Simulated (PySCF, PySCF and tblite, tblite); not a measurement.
# C3H9BO3: a scan of pyramidal angle, part 3 of 4

PySCF and tblite. Atoms count from 0.

## (14) Couplings, coordinate held at -38.7: B3LYP/6-31G*+pcJ-1

Job settings and geometry (Å):

```
{"job": {"kind": "j", "xc": "B3LYP", "basis": {"default": "6-31G*", "H": "pcJ-1", "B": "pcJ-1"}, "nuclei": ["H", "B"], "every": 2, "pop": false}, "charge": 0, "multiplicity": 1}
B     -1.145725     1.104959    -0.437083
O     -0.924209    -0.610015    -0.143912
C     -1.081187    -0.756743     1.271589
C      0.399572    -0.928651    -0.499510
O      1.364961    -0.184690     0.208366
C      2.193713     0.590820    -0.498674
O      2.288649     0.631948    -1.682576
H     -0.860640     1.220202    -1.577440
H     -0.428084     1.672628     0.314365
H     -2.296534     1.236064    -0.206532
H     -0.381193    -0.124979     1.815271
H     -2.098787    -0.451933     1.502860
H     -0.932836    -1.806254     1.544156
H      0.579102    -1.993307    -0.276832
H      0.502086    -0.736268    -1.574831
H      2.811661     1.160782     0.211791
```

The log of the run:

```text
coarse grid: 13184 points
cycle   1  E = -370.0766092636  dE =  9.705e-01  |g| = 9.565e-01  |ddm| = 3.365e+00
cycle   2  E = -369.6057487524  dE =  4.709e-01  |g| = 1.817e+00  |ddm| = 1.986e+00
cycle   3  E = -370.2386496600  dE = -6.329e-01  |g| = 3.408e-01  |ddm| = 1.496e+00
cycle   4  E = -370.2597185352  dE = -2.107e-02  |g| = 1.094e-01  |ddm| = 3.032e-01
cycle   5  E = -370.2617516882  dE = -2.033e-03  |g| = 2.360e-02  |ddm| = 7.794e-02
cycle   6  E = -370.2618838310  dE = -1.321e-04  |g| = 6.556e-03  |ddm| = 2.249e-02
cycle   7  E = -370.2618923458  dE = -8.515e-06  |g| = 2.293e-03  |ddm| = 5.538e-03
final grid: 126808 points
cycle   8  E = -370.2184166312  dE = -5.951e-05  |g| = 6.282e-03  |ddm| = 2.410e-02
cycle   9  E = -370.2184054166  dE =  1.121e-05  |g| = 9.873e-03  |ddm| = 1.082e-02
cycle  10  E = -370.2184245821  dE = -1.917e-05  |g| = 2.227e-03  |ddm| = 7.370e-03
cycle  11  E = -370.2184255411  dE = -9.590e-07  |g| = 4.345e-04  |ddm| = 1.792e-03
cycle  12  E = -370.2184255694  dE = -2.831e-08  |g| = 1.873e-04  |ddm| = 3.829e-04
cycle  13  E = -370.2184255760  dE = -6.612e-09  |g| = 3.148e-05  |ddm| = 1.497e-04
cycle  14  E = -370.2184255762  dE = -2.019e-10  |g| = 7.859e-06  |ddm| = 2.805e-05
converged SCF energy = -370.2184255762

Indirect spin-spin couplings (Hz)
  i      j    bonds     total        FC       PSO       DSO        SD
  0 B    7 H    1    122.210   122.218    -1.039     0.756     0.275
  0 B    8 H    1    126.270   126.285    -1.109     0.823     0.272
  0 B    9 H    1    119.760   119.791    -0.998     0.703     0.265
  0 B   10 H    3      0.870     0.842    -0.102     0.158    -0.028
  0 B   11 H    3      0.423     0.414    -0.089     0.120    -0.023
  0 B   12 H    3      2.542     2.704     0.434    -0.615     0.019
  0 B   13 H    3      1.502     1.680     0.425    -0.628     0.025
  0 B   14 H    3      0.749     0.683    -0.090     0.177    -0.021
  0 B   15 H    5      0.268     0.353     0.083    -0.158    -0.011
  7 H    8 H    2     -6.238    -6.431     1.297    -1.104         -
  7 H    9 H    2     -8.170    -8.265     1.442    -1.347         -
  7 H   11 H    4      0.601     0.767     1.004    -1.170         -
  7 H   12 H    4      3.738     4.157     1.307    -1.726         -
  7 H   14 H    4      0.226    -0.332    -1.600     2.158         -
  8 H    9 H    2     -6.387    -6.538     1.387    -1.235         -
  8 H   11 H    4      0.363     0.356     0.060    -0.053         -
  8 H   12 H    4      0.366     0.839     1.022    -1.496         -
  8 H   13 H    4     -0.829    -0.288     1.182    -1.723         -
  9 H   11 H    4      0.200    -0.177    -1.206     1.584         -
  9 H   13 H    4      1.454     1.870     1.274    -1.689         -
  9 H   14 H    4      0.427     0.533     0.810    -0.916         -
 10 H   11 H    2    -13.613   -13.055     1.758    -2.316         -
 10 H   12 H    2     -9.639    -9.105     1.755    -2.288         -
 10 H   13 H    4      0.187     0.432     0.444    -0.690         -
 10 H   14 H    4     -1.180    -0.523     1.298    -1.956         -
 11 H   12 H    2    -13.018   -12.377     1.891    -2.532         -
 11 H   13 H    4     -0.542     0.045     1.238    -1.825         -
 11 H   14 H    4      1.209     1.824     1.470    -2.085         -
 11 H   15 H    6     -0.319    -0.016     0.701    -1.005         -
 12 H   13 H    4      0.295    -0.258    -1.223     1.777         -
 12 H   14 H    4     -0.801    -0.212     1.211    -1.800         -
 12 H   15 H    6     -0.248     0.038     0.668    -0.954         -
 13 H   14 H    2    -10.251    -9.969     1.400    -1.682         -
 13 H   15 H    4     -0.611    -0.013     1.332    -1.929         -
 14 H   15 H    4     -1.970    -1.139     1.333    -2.164         -
```

Run time: 30 s. Hardware: 1 thread of Intel Xeon Platinum 8488C, shared host; peak memory 0.94 GiB.

Key values: HOMO -8.13 eV, LUMO -0.32 eV; dipole 5.01 D.

## (15) Couplings, coordinate held at -0: B3LYP/6-31G*+pcJ-1

Job settings and geometry (Å):

```
{"job": {"kind": "j", "xc": "B3LYP", "basis": {"default": "6-31G*", "H": "pcJ-1", "B": "pcJ-1"}, "nuclei": ["H", "B"], "every": 2, "pop": false}, "charge": 0, "multiplicity": 1}
B     -1.519528     1.091475    -0.565879
O     -0.630764    -0.165557     0.157831
C     -0.947124    -0.652302     1.449687
C      0.437828    -0.773806    -0.467942
O      1.665110    -0.389645     0.154177
C      2.512345     0.361773    -0.552295
O      2.402796     0.675411    -1.693779
H     -0.759023     1.550490    -1.343683
H     -1.779705     1.803698     0.341246
H     -2.447801     0.533974    -1.045479
H     -0.102379    -0.518830     2.130776
H     -1.798991    -0.075416     1.798590
H     -1.214062    -1.713434     1.400950
H      0.374658    -1.869992    -0.386303
H      0.444046    -0.449515    -1.514435
H      3.360851     0.622019     0.100253
```

The log of the run:

```text
coarse grid: 13184 points
cycle   1  E = -370.0770463317  dE =  9.753e-01  |g| = 9.680e-01  |ddm| = 3.362e+00
cycle   2  E = -369.6058377362  dE =  4.712e-01  |g| = 1.824e+00  |ddm| = 2.002e+00
cycle   3  E = -370.2422698220  dE = -6.364e-01  |g| = 3.485e-01  |ddm| = 1.506e+00
cycle   4  E = -370.2644320688  dE = -2.216e-02  |g| = 1.072e-01  |ddm| = 3.073e-01
cycle   5  E = -370.2663869256  dE = -1.955e-03  |g| = 2.424e-02  |ddm| = 7.631e-02
cycle   6  E = -370.2665286412  dE = -1.417e-04  |g| = 6.392e-03  |ddm| = 2.225e-02
cycle   7  E = -370.2665361678  dE = -7.527e-06  |g| = 2.520e-03  |ddm| = 5.449e-03
final grid: 126808 points
cycle   8  E = -370.2234311091  dE = -5.018e-05  |g| = 5.905e-03  |ddm| = 1.926e-02
cycle   9  E = -370.2234227344  dE =  8.375e-06  |g| = 8.798e-03  |ddm| = 1.052e-02
cycle  10  E = -370.2234383378  dE = -1.560e-05  |g| = 2.057e-03  |ddm| = 6.825e-03
cycle  11  E = -370.2234391420  dE = -8.042e-07  |g| = 4.389e-04  |ddm| = 1.646e-03
cycle  12  E = -370.2234391698  dE = -2.778e-08  |g| = 2.099e-04  |ddm| = 4.074e-04
cycle  13  E = -370.2234391780  dE = -8.189e-09  |g| = 3.128e-05  |ddm| = 1.502e-04
cycle  14  E = -370.2234391782  dE = -2.026e-10  |g| = 7.634e-06  |ddm| = 2.715e-05
converged SCF energy = -370.2234391782

Indirect spin-spin couplings (Hz)
  i      j    bonds     total        FC       PSO       DSO        SD
  0 B    7 H    1    121.069   121.102    -1.001     0.705     0.264
  0 B    8 H    1    119.277   119.329    -0.972     0.673     0.248
  0 B    9 H    1    119.280   119.311    -0.939     0.657     0.251
  0 B   10 H    3      0.277     0.419     0.293    -0.443     0.008
  0 B   11 H    3      1.154     1.074    -0.080     0.184    -0.023
  0 B   12 H    3      0.309     0.442     0.303    -0.447     0.011
  0 B   13 H    3      0.938     1.071     0.351    -0.505     0.020
  0 B   14 H    3      1.196     1.112    -0.148     0.263    -0.031
  7 H    8 H    2     -8.530    -8.595     1.451    -1.385         -
  7 H    9 H    2     -6.589    -6.669     1.526    -1.445         -
  7 H   11 H    4      0.331     0.465     0.958    -1.091         -
  7 H   12 H    4      0.284     0.660     1.209    -1.584         -
  7 H   13 H    4     -0.412     0.003     0.954    -1.368         -
  7 H   15 H    6     -0.277     0.010     0.395    -0.682         -
  8 H    9 H    2     -5.869    -5.927     1.578    -1.520         -
  8 H   12 H    4     -0.512    -0.120     0.940    -1.332         -
  8 H   13 H    4      0.964     1.369     1.259    -1.664         -
  8 H   15 H    6     -0.205    -0.025     0.405    -0.585         -
  9 H   10 H    4     -0.718    -0.288     1.180    -1.609         -
  9 H   12 H    4     -0.330    -0.160     0.288    -0.458         -
  9 H   13 H    4     -0.392    -0.185     0.509    -0.716         -
  9 H   14 H    4      0.202     0.053    -0.194     0.343         -
  9 H   15 H    6     -0.272     0.006     0.776    -1.054         -
 10 H   11 H    2    -13.720   -13.093     1.875    -2.502         -
 10 H   12 H    2     -9.359    -8.825     1.859    -2.393         -
 10 H   13 H    4      0.527     0.625     0.179    -0.278         -
 10 H   14 H    4     -1.249    -0.572     1.374    -2.050         -
 11 H   12 H    2    -13.926   -13.276     1.892    -2.543         -
 11 H   13 H    4     -0.502     0.087     1.256    -1.845         -
 11 H   14 H    4      0.874     1.463     1.422    -2.011         -
 11 H   15 H    6     -0.323    -0.026     0.652    -0.949         -
 12 H   13 H    4      0.350    -0.188    -1.194     1.733         -
 12 H   14 H    4     -0.674    -0.168     1.063    -1.570         -
 12 H   15 H    6     -0.250     0.065     0.722    -1.037         -
 13 H   14 H    2    -10.100    -9.778     1.459    -1.781         -
 13 H   15 H    4     -0.473     0.112     1.328    -1.913         -
 14 H   15 H    4     -2.029    -1.200     1.328    -2.158         -
```

Run time: 29 s. Hardware: 1 thread of Intel Xeon Platinum 8488C, shared host; peak memory 0.94 GiB.

In short: HOMO -7.71 eV, LUMO -0.33 eV; dipole 5.65 D.

## (16) Couplings, coordinate held at 39.5: B3LYP/6-31G*+pcJ-1

Job settings and geometry (Å):

```
{"job": {"kind": "j", "xc": "B3LYP", "basis": {"default": "6-31G*", "H": "pcJ-1", "B": "pcJ-1"}, "nuclei": ["H", "B"], "every": 2, "pop": false}, "charge": 0, "multiplicity": 1}
B     -1.809341     0.713491    -0.605800
O     -0.354980     0.434446     0.284666
C     -0.738788    -0.312935     1.441351
C      0.405511    -0.380174    -0.569674
O      1.656435    -0.687880     0.029181
C      2.718070     0.030901    -0.349767
O      2.738975     0.888031    -1.172740
H     -1.449504     1.345848    -1.536324
H     -2.481301     1.311137     0.157961
H     -2.214536    -0.368867    -0.879665
H      0.154298    -0.650065     1.972584
H     -1.316383     0.357236     2.073828
H     -1.355395    -1.168936     1.162033
H     -0.095238    -1.335214    -0.766875
H      0.565691     0.180969    -1.496069
H      3.588677    -0.322500     0.224931
```

The log of the run:

```text
coarse grid: 13184 points
cycle   1  E = -370.0786469178  dE =  9.685e-01  |g| = 9.636e-01  |ddm| = 3.360e+00
cycle   2  E = -369.5963454820  dE =  4.823e-01  |g| = 1.834e+00  |ddm| = 1.992e+00
cycle   3  E = -370.2428236491  dE = -6.465e-01  |g| = 3.439e-01  |ddm| = 1.505e+00
cycle   4  E = -370.2641445991  dE = -2.132e-02  |g| = 1.103e-01  |ddm| = 3.001e-01
cycle   5  E = -370.2662157635  dE = -2.071e-03  |g| = 2.414e-02  |ddm| = 7.897e-02
cycle   6  E = -370.2663586066  dE = -1.428e-04  |g| = 5.869e-03  |ddm| = 2.235e-02
cycle   7  E = -370.2663659535  dE = -7.347e-06  |g| = 1.888e-03  |ddm| = 5.059e-03
final grid: 126808 points
cycle   8  E = -370.2229798517  dE = -5.478e-05  |g| = 6.144e-03  |ddm| = 2.076e-02
cycle   9  E = -370.2229714083  dE =  8.443e-06  |g| = 9.042e-03  |ddm| = 1.022e-02
cycle  10  E = -370.2229876686  dE = -1.626e-05  |g| = 2.136e-03  |ddm| = 6.655e-03
cycle  11  E = -370.2229885364  dE = -8.678e-07  |g| = 4.643e-04  |ddm| = 1.731e-03
cycle  12  E = -370.2229885702  dE = -3.380e-08  |g| = 1.928e-04  |ddm| = 4.133e-04
cycle  13  E = -370.2229885772  dE = -7.026e-09  |g| = 3.150e-05  |ddm| = 1.515e-04
cycle  14  E = -370.2229885774  dE = -2.125e-10  |g| = 7.307e-06  |ddm| = 2.777e-05
converged SCF energy = -370.2229885774

Indirect spin-spin couplings (Hz)
  i      j    bonds     total        FC       PSO       DSO        SD
  0 B    7 H    1    120.302   120.286    -0.940     0.689     0.267
  0 B    8 H    1    123.178   123.191    -0.961     0.682     0.267
  0 B    9 H    1    120.303   120.309    -0.972     0.736     0.230
  0 B   10 H    3      3.150     3.319     0.432    -0.624     0.023
  0 B   11 H    3      0.482     0.525    -0.032     0.013    -0.024
  0 B   12 H    3      1.121     1.104    -0.111     0.154    -0.027
  0 B   13 H    3      0.570     0.561    -0.085     0.125    -0.031
  0 B   14 H    3      0.428     0.379    -0.157     0.236    -0.030
  7 H    8 H    2     -8.892    -8.956     1.529    -1.464         -
  7 H    9 H    2     -6.180    -6.287     1.458    -1.350         -
  7 H   10 H    4      3.363     3.782     1.310    -1.730         -
  7 H   11 H    4      0.239     0.432     0.975    -1.168         -
  7 H   15 H    6     -0.337    -0.000     0.680    -1.017         -
  8 H    9 H    2     -7.188    -7.282     1.491    -1.398         -
  8 H   10 H    4      0.594     1.073     1.066    -1.545         -
  8 H   11 H    4      0.238    -0.100    -1.129     1.467         -
  8 H   12 H    4      0.547     0.535     0.049    -0.038         -
  8 H   13 H    4     -0.294    -0.144     0.958    -1.108         -
  8 H   14 H    4      0.368     0.466     0.927    -1.024         -
  9 H   10 H    4     -0.212     0.237     0.978    -1.426         -
  9 H   11 H    4     -0.180    -0.028     0.475    -0.627         -
  9 H   12 H    4     -0.184    -0.624    -1.382     1.823         -
  9 H   14 H    4      0.491     0.404    -0.033     0.120         -
  9 H   15 H    6     -0.189     0.126     0.743    -1.057         -
 10 H   11 H    2    -12.989   -12.395     1.855    -2.449         -
 10 H   12 H    2     -9.749    -9.207     1.760    -2.302         -
 10 H   13 H    4      0.485     0.587     0.163    -0.266         -
 10 H   14 H    4     -1.058    -0.366     1.358    -2.051         -
 11 H   12 H    2    -13.741   -13.132     1.806    -2.415         -
 11 H   13 H    4     -0.626    -0.028     1.253    -1.850         -
 11 H   14 H    4      1.495     2.115     1.482    -2.102         -
 11 H   15 H    6     -0.305    -0.003     0.651    -0.952         -
 12 H   13 H    4      0.424    -0.203    -1.451     2.078         -
 12 H   14 H    4     -0.823    -0.282     1.136    -1.676         -
 12 H   15 H    6     -0.271     0.049     0.727    -1.047         -
 13 H   14 H    2     -9.541    -9.228     1.390    -1.703         -
 13 H   15 H    4     -0.420     0.160     1.322    -1.902         -
 14 H   15 H    4     -1.985    -1.170     1.317    -2.132         -
```

It took 29 s on 1 thread of Intel Xeon Platinum 8488C, shared host; peak memory 0.94 GiB.

Key values: HOMO -8.25 eV, LUMO -0.51 eV; dipole 4.89 D.

## (17) Couplings, coordinate held at -23.6: B3LYP/6-31G*+pcJ-1

Job settings and geometry (Å):

```
{"job": {"kind": "j", "xc": "B3LYP", "basis": {"default": "6-31G*", "H": "pcJ-1", "B": "pcJ-1"}, "nuclei": ["H", "B"], "every": 2, "pop": false}, "charge": 0, "multiplicity": 1}
B     -1.251442     1.127913    -0.478362
O     -0.793598    -0.425737    -0.021237
C     -1.099227    -0.771737     1.321766
C      0.440265    -0.871383    -0.475658
O      1.509127    -0.226783     0.203968
C      2.338509     0.529133    -0.520480
O      2.359268     0.620886    -1.705711
H     -1.003989     1.152806    -1.634337
H     -0.600668     1.873634     0.180029
H     -2.407175     1.135060    -0.226738
H     -0.452487    -0.241972     2.025526
H     -2.132567    -0.475614     1.486372
H     -0.988657    -1.850982     1.455115
H      0.539663    -1.951854    -0.292807
H      0.500818    -0.638329    -1.545660
H      3.034401     1.030701     0.169761
```

The log of the run:

```text
coarse grid: 13184 points
cycle   1  E = -370.0822777768  dE =  9.889e-01  |g| = 9.641e-01  |ddm| = 3.365e+00
cycle   2  E = -369.6142337756  dE =  4.680e-01  |g| = 1.817e+00  |ddm| = 1.991e+00
cycle   3  E = -370.2472600358  dE = -6.330e-01  |g| = 3.457e-01  |ddm| = 1.493e+00
cycle   4  E = -370.2690988507  dE = -2.184e-02  |g| = 1.079e-01  |ddm| = 3.047e-01
cycle   5  E = -370.2710676560  dE = -1.969e-03  |g| = 2.457e-02  |ddm| = 7.692e-02
cycle   6  E = -370.2712119959  dE = -1.443e-04  |g| = 6.543e-03  |ddm| = 2.289e-02
cycle   7  E = -370.2712200780  dE = -8.082e-06  |g| = 2.477e-03  |ddm| = 5.536e-03
final grid: 126808 points
cycle   8  E = -370.2265714730  dE = -5.246e-05  |g| = 6.402e-03  |ddm| = 2.094e-02
cycle   9  E = -370.2265608308  dE =  1.064e-05  |g| = 9.751e-03  |ddm| = 1.140e-02
cycle  10  E = -370.2265799743  dE = -1.914e-05  |g| = 2.107e-03  |ddm| = 7.425e-03
cycle  11  E = -370.2265808145  dE = -8.402e-07  |g| = 4.780e-04  |ddm| = 1.691e-03
cycle  12  E = -370.2265808480  dE = -3.350e-08  |g| = 2.174e-04  |ddm| = 4.357e-04
cycle  13  E = -370.2265808569  dE = -8.904e-09  |g| = 3.238e-05  |ddm| = 1.550e-04
cycle  14  E = -370.2265808571  dE = -2.082e-10  |g| = 9.046e-06  |ddm| = 2.866e-05
converged SCF energy = -370.2265808571

Indirect spin-spin couplings (Hz)
  i      j    bonds     total        FC       PSO       DSO        SD
  0 B    7 H    1    119.626   119.567    -0.942     0.757     0.244
  0 B    8 H    1    118.511   118.444    -0.937     0.776     0.228
  0 B    9 H    1    117.883   117.840    -0.911     0.719     0.235
  0 B   10 H    3      0.247     0.294     0.054    -0.089    -0.012
  0 B   11 H    3      0.675     0.638    -0.056     0.110    -0.018
  0 B   12 H    3      2.188     2.358     0.431    -0.627     0.026
  0 B   13 H    3      1.752     1.931     0.425    -0.633     0.029
  0 B   14 H    3      0.900     0.828    -0.098     0.190    -0.020
  7 H    8 H    2     -7.238    -7.395     1.373    -1.216         -
  7 H    9 H    2     -8.386    -8.469     1.450    -1.367         -
  7 H   10 H    4     -0.490    -0.226     1.075    -1.340         -
  7 H   11 H    4      0.547     0.702     0.957    -1.112         -
  7 H   12 H    4      2.259     2.662     1.221    -1.623         -
  7 H   15 H    6     -0.177     0.100     0.516    -0.792         -
  8 H    9 H    2     -6.725    -6.846     1.448    -1.326         -
  8 H   11 H    4      0.285     0.295     0.164    -0.174         -
  8 H   12 H    4     -0.670    -0.193     1.132    -1.609         -
  8 H   13 H    4     -0.683    -0.165     1.227    -1.746         -
  9 H   10 H    4     -0.174    -0.004     0.474    -0.643         -
  9 H   12 H    4      0.166     0.587     0.924    -1.344         -
  9 H   13 H    4      1.059     1.449     1.176    -1.566         -
  9 H   14 H    4      0.436     0.527     0.769    -0.860         -
  9 H   15 H    6     -0.200     0.002     0.715    -0.917         -
 10 H   11 H    2    -13.246   -12.657     1.847    -2.436         -
 10 H   12 H    2     -9.914    -9.355     1.833    -2.392         -
 10 H   14 H    4     -1.267    -0.607     1.352    -2.012         -
 11 H   12 H    2    -13.497   -12.823     1.908    -2.582         -
 11 H   13 H    4     -0.384     0.165     1.161    -1.710         -
 11 H   14 H    4      0.585     1.168     1.401    -1.984         -
 11 H   15 H    6     -0.353    -0.038     0.717    -1.032         -
 12 H   13 H    4      0.304    -0.321    -1.359     1.984         -
 12 H   14 H    4     -0.619    -0.076     1.123    -1.665         -
 12 H   15 H    6     -0.255     0.036     0.669    -0.960         -
 13 H   14 H    2     -9.960    -9.639     1.451    -1.772         -
 13 H   15 H    4     -0.584     0.015     1.338    -1.937         -
 14 H   15 H    4     -2.012    -1.183     1.326    -2.156         -
```

Wall time 30 s (1 thread of Intel Xeon Platinum 8488C, shared host); peak memory 0.93 GiB.

This run: HOMO -7.86 eV, LUMO -0.27 eV; dipole 5.50 D.

[end of part 3 of 4]
